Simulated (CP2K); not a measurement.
# C3H7NSi (SMILES C#C[SiH2]CN), step by step, part 2 of 2

CP2K 2026.2.

**4. The doublet cation: a structure relaxation at AM1 (run 3)**

Contents of mol.inp:

```
&GLOBAL
 PROJECT_NAME mol
 RUN_TYPE GEO_OPT
 PRINT_LEVEL LOW
&END

&FORCE_EVAL
 METHOD Quickstep
 &DFT
  CHARGE 1
  MULTIPLICITY 2
  SPIN_POLARIZED T
  &QS
   METHOD AM1
   EPS_DEFAULT 1.0E-10
   &SE
    &COULOMB
     CUTOFF [angstrom] 50
     RC_RANGE [angstrom] 0
    &END
    &EXCHANGE
     CUTOFF [angstrom] 50
     RC_RANGE [angstrom] 0
    &END
   &END
  &END
  &POISSON
   PERIODIC NONE
   POISSON_SOLVER ANALYTIC
  &END
  &SCF
   SCF_GUESS ATOMIC
   EPS_SCF 1.0E-07
   MAX_SCF 80
   ADDED_MOS 4
   &DIAGONALIZATION
    ALGORITHM STANDARD
   &END
   &MIXING
    METHOD DIRECT_P_MIXING
    ALPHA 0.4
   &END
  &END
  &PRINT
   &MOMENTS
    PERIODIC F
    REFERENCE COM
    MAX_MOMENT 1
   &END
   &MULLIKEN OFF
   &END
   &HIRSHFELD OFF
   &END
  &END
 &END
 &SUBSYS
  &CELL
   ABC 12.7 11.8 11.7
   PERIODIC NONE
  &END
  &COORD
   UNIT bohr
   C      9.2377788    13.5333568    14.0359030
   C     10.9937293    12.2264997    13.4259372
   Si    13.4862081    10.3480666    12.5836655
   C     14.7593468    11.1086190     9.4057546
   N     15.7154235    13.6439832     9.3138365
   H      7.6847886    14.6866718    14.5743842
   H     15.4749200    10.5066883    14.4955751
   H     12.6414306     7.7167363    12.4641138
   H     16.3711869     9.7899416     8.9705866
   H     13.2802034    10.7191029     7.9232777
   H     14.3224837    14.8967073     9.5958252
   H     16.5078556    14.0102537     7.6317081
  &END
  &TOPOLOGY
   &CENTER_COORDINATES
   &END
  &END
 &END
&END

&MOTION
 &GEO_OPT
  OPTIMIZER LBFGS
  MAX_ITER 100
  MAX_FORCE 4.5E-04
  RMS_FORCE 3.0E-04
 &END
 &PRINT
  &TRAJECTORY
   &EACH
    GEO_OPT 1
   &END
  &END
  &FORCES ON
   &EACH
    GEO_OPT 1
   &END
  &END
  &RESTART OFF
  &END
  &RESTART_HISTORY OFF
  &END
 &END
&END
```

Launch:

```console
$ OMP_NUM_THREADS=1 cp2k.psmp -i mol.inp > mol.out 2>&1
```

Log:

```text
CP2K| version string:                                       CP2K version 2026.2
[...]
 GLOBAL| Method name                                                        CP2K
[...]
 GLOBAL| Run type                                                        GEO_OPT
[...]
                             - Atoms:                                         12
[...]
                             - Spherical basis functions:                     27
[...]
 Number of electrons:                                                         14
[...]
     1 P_Mix/Diag. 0.40E+00    0.0     0.41880520       -20.0289246126 -2.00E+01
[...]
  *** SCF run converged in    31 steps ***
[...]
 ENERGY| Total FORCE_EVAL ( QS ) energy [hartree]            -27.978224433345780
[...]
 OPT| Step number                                                              1
[...]
 OPT| Total energy [hartree]                                      -27.9924776984
[...]
 OPT| Step number                                                             42
[...]
 OPT| Total energy [hartree]                                      -28.0205623556
[...]
 OPT| Step number                                                             43
[...]
 OPT| Total energy [hartree]                                      -28.0205651383
[...]
 ***                    GEOMETRY OPTIMIZATION COMPLETED                      ***
[...]
    16 DIIS/Diag.  0.17E-06    0.0     0.00000009       -28.0205651383 -2.42E-13
  *** SCF run converged in    16 steps ***
  Core-core repulsion energy [eV]:                           1855.51093855017257
  Core Hamiltonian energy [eV]:                             -1163.57222886614954
  Two-electron integral energy [eV]:                        -2908.83412707758816
  Electronic energy [eV]:                                   -2617.98929240494363
  Total energy [eV]:                                         -762.47835385477106
  Atomic reference energy [eV]:                               771.27920249644546
  Heat of formation [kcal/mol]:                               202.95240714251511
[...]
 SE_DIPOLE| Moment [Debye]         -1.88143402      -1.97961426       2.97112068
 SE_DIPOLE| Derivative [a.u.]       0.00000000       0.00000000       0.00000000
 ENERGY| Total FORCE_EVAL ( QS ) energy [hartree]            -28.020565138257751
[...]
```

Wall time 6.3 s (1 thread of Intel Xeon Platinum 8488C (Sapphire Rapids), shared host); peak memory 0.19 GiB.

The path in brief:

| step | energy from the first frame kept (eV) | largest force (eV/Å) |
| --- | --- | --- |
| 1 | 0.0000 | 3.0141 |
| 3 | -0.3079 | 1.9681 |
| 5 | -0.3600 | 0.5322 |
| 7 | -0.4089 | 0.5486 |
| 9 | -0.4459 | 0.4323 |
| 11 | -0.4775 | 1.2343 |
| 13 | -0.5089 | 0.5006 |
| 15 | -0.5705 | 0.8020 |
| 17 | -0.6243 | 0.5771 |
| 19 | -0.6535 | 0.9891 |
| 21 | -0.7037 | 0.6756 |
| 23 | -0.7222 | 0.3699 |
| 25 | -0.7389 | 0.5520 |
| 27 | -0.7499 | 0.2347 |
| 29 | -0.7562 | 0.1224 |
| 31 | -0.7585 | 0.4718 |
| 33 | -0.7599 | 0.0818 |
| 35 | -0.7609 | 0.1343 |
| 37 | -0.7627 | 0.1690 |
| 39 | -0.7637 | 0.0597 |
| 41 | -0.7641 | 0.0726 |
| 43 | -0.7643 | 0.0260 |
| 44 | -0.7643 | 0.0260 |

After the run. Bond lengths: C1–C2 1.207 Å, C2–Si3 1.668 Å, Si3–C4 2.121 Å, C4–N5 1.357 Å, C1–H6 1.069 Å, Si3–H7 1.449 Å, Si3–H8 1.450 Å, C4–H9 1.121 Å, C4–H10 1.121 Å, N5–H11 1.001 Å, N5–H12 1.002 Å. Some angles: C1–C2–Si3 177.6°, C2–Si3–C4 105.1°, Si3–C4–N5 105.9°, C2–C1–H6 179.8°, C2–Si3–H7 117.4°, C2–Si3–H8 117.2°, C4–Si3–H7 101.2°, C4–Si3–H8 97.4°, Si3–C4–H9 103.1°, Si3–C4–H10 101.6°.

**5. Energy and forces at AM1 (run 4)**

Contents of qs.inp:

```
&FORCE_EVAL
  METHOD QUICKSTEP
  &DFT
    &QS
      METHOD AM1
      EPS_DEFAULT 1.0E-10
      &SE
        &COULOMB
          CUTOFF [angstrom] 50
          RC_RANGE [angstrom] 0
        &END COULOMB
        &EXCHANGE
          CUTOFF [angstrom] 50
          RC_RANGE [angstrom] 0
        &END EXCHANGE
      &END SE
    &END QS
    &POISSON
      PERIODIC NONE
      POISSON_SOLVER ANALYTIC
    &END POISSON
    &SCF
      SCF_GUESS ATOMIC
      EPS_SCF 1.0E-07
      MAX_SCF 150
      ADDED_MOS 8
      &DIAGONALIZATION
        ALGORITHM STANDARD
      &END DIAGONALIZATION
      &MIXING
        METHOD DIRECT_P_MIXING
        ALPHA 0.4
      &END MIXING
    &END SCF
    &PRINT
      &MOMENTS
        PERIODIC F
        REFERENCE COM
        MAX_MOMENT 1
      &END MOMENTS
      &MO ON
        ENERGIES T
        OCCUPATION_NUMBERS T
        NDIGITS 6
        &EACH
          QS_SCF 0
        &END EACH
        ADD_LAST NUMERIC
      &END MO
      &HIRSHFELD OFF
      &END HIRSHFELD
    &END PRINT
  &END DFT
  &SUBSYS
    &CELL
      ABC 12.9 11.9 11.4
      PERIODIC NONE
    &END CELL
    &COORD
      UNIT bohr
      C      9.2435235    13.3974345    13.9543254
      C     11.0099280    12.0501410    13.4409586
      Si    13.4060214    10.1008809    12.8168445
      C     14.4906618    10.9528999     9.0531242
      N     15.1951234    13.4190832     9.0680984
      H      7.6766193    14.5917943    14.4030390
      H     15.7561169    10.5252926    14.1559611
      H     12.7994325     7.4581991    12.4192253
      H     16.0478906     9.5668065     8.6784066
      H     12.7097915    10.5246407     7.9872619
      H     13.9701254    14.7896713     8.6180317
      H     17.0113864    13.9217333     9.2475109
    &END COORD
    &TOPOLOGY
      &CENTER_COORDINATES
      &END CENTER_COORDINATES
    &END TOPOLOGY
  &END SUBSYS
  &PRINT
    &FORCES ON
    &END FORCES
  &END PRINT
&END FORCE_EVAL
&GLOBAL
  PROJECT qs
  RUN_TYPE ENERGY_FORCE
  PRINT_LEVEL MEDIUM
&END GLOBAL
```

Launch:

```console
$ OMP_NUM_THREADS=1 cp2k.psmp qs.inp > qs.out
```

Log:

```text
CP2K| version string:                                       CP2K version 2026.2
[...]
 GLOBAL| Method name                                                        CP2K
[...]
 GLOBAL| Run type                                                   ENERGY_FORCE
[...]
                             - Atoms:                                         12
[...]
                             - Spherical basis functions:                     27
[...]
 Number of electrons:                                                         28
[...]
     1 P_Mix/Diag. 0.40E+00    0.0     0.88017549       -20.4080397041 -2.04E+01
[...]
    23 DIIS/Diag.  0.22E-07    0.0     0.00000003       -28.2829976824 -4.97E-14
  *** SCF run converged in    23 steps ***
  Core-core repulsion energy [eV]:                           1855.51101559331096
  Core Hamiltonian energy [eV]:                             -1192.22671991353991
  Two-electron integral energy [eV]:                        -2865.80760445982969
  Electronic energy [eV]:                                   -2625.13052214345498
  Total energy [eV]:                                         -769.61950655014380
  Atomic reference energy [eV]:                               771.27920249644546
  Heat of formation [kcal/mol]:                                38.27350078849963
[...]
 ENERGY| Total FORCE_EVAL ( QS ) energy [hartree]            -28.282997682409707
 FORCES| Atomic forces [hartree/bohr]
 FORCES|   Atom     x               y               z               |f|
 FORCES|      1  1.18591032E-03  8.35465851E-05 -1.41182083E-03   1.84569807E-03
 FORCES|      2 -2.13583455E-02  1.04022308E-02  1.37530686E-02   2.74505414E-02
 FORCES|      3  2.01861866E-02 -3.42542035E-03 -4.00819057E-02   4.50086080E-02
 FORCES|      4 -1.95658963E-02 -4.07170202E-02  3.45210446E-02   5.68542219E-02
 FORCES|      5  1.75198907E-02  5.22069211E-02 -9.16670036E-03   5.58259579E-02
 FORCES|      6  4.72446316E-03 -3.05525229E-03 -1.72235295E-03   5.88401380E-03
 FORCES|      7  8.53529263E-04 -1.20594790E-03  6.62486052E-03   6.78760631E-03
 FORCES|      8 -2.97673441E-03 -4.71418838E-03  7.55847722E-03   9.39228927E-03
 FORCES|      9 -3.54873022E-03  4.52582108E-03 -5.20516765E-03   7.75695255E-03
 FORCES|     10  7.51013465E-03  1.67052377E-03 -4.04478162E-03   8.69212462E-03
 FORCES|     11  8.26123164E-03 -1.07501153E-02  1.88124384E-03   1.36876589E-02
 FORCES|     12 -1.27916399E-02 -5.02109890E-03 -2.70596573E-03   1.40057037E-02
 FORCES| Sum     3.33066907E-16 -2.63677968E-16 -4.71844785E-16
[...]
```

Wall time 1.1 s (1 thread of Intel Xeon Platinum 8488C (Sapphire Rapids), shared host); peak memory 0.18 GiB.

**6. Results**

What follows sums up all 2 parts.

| quantity | value |
| --- | --- |
| run 1, AM1: total energy at the end | -28.30795 Eh |
| run 1, AM1: dipole moment | 1.74 D |
| run 1, AM1: heat of formation | 22.6 kcal/mol |
| doublet cation, run 2: total energy | -27.97822 Eh |
| doublet cation, run 2: HOMO energy (highest over α and β) | -14.83 eV |
| doublet cation, run 2: LUMO energy (lowest over α and β) | -8.30 eV |
| doublet cation, run 2: heat of formation at this unrelaxed shape | 229.5 kcal/mol |
| doublet cation, run 2: largest force on an atom | 4.834 eV/Å |
| doublet cation, run 3: total energy at the end | -28.02057 Eh |
| doublet cation, run 3: heat of formation | 203.0 kcal/mol |
| run 4, AM1: total energy | -28.28300 Eh |
| run 4, AM1: dipole moment | 1.21 D |
| run 4, AM1: HOMO energy | -7.82 eV |
| run 4, AM1: LUMO energy | 0.94 eV |
| run 4, AM1: HOMO–LUMO gap | 8.75 eV |
| run 4, AM1: heat of formation at this unrelaxed shape | 38.3 kcal/mol |
| run 4, AM1: largest force on an atom | 2.924 eV/Å |
| adiabatic ionisation energy (to the doublet cation, no zero-point term) | 7.820 eV |

The adiabatic ionisation energy (to the doublet cation, no zero-point term) is 7.82 eV (755 kJ/mol). The largest force (run 4, AM1) is 2.92 eV/Å: the shape isn't a stationary point for this species at this level. The optimisation (run 1, AM1) took 24 steps. The optimisation (doublet cation, run 3) took 43 steps.
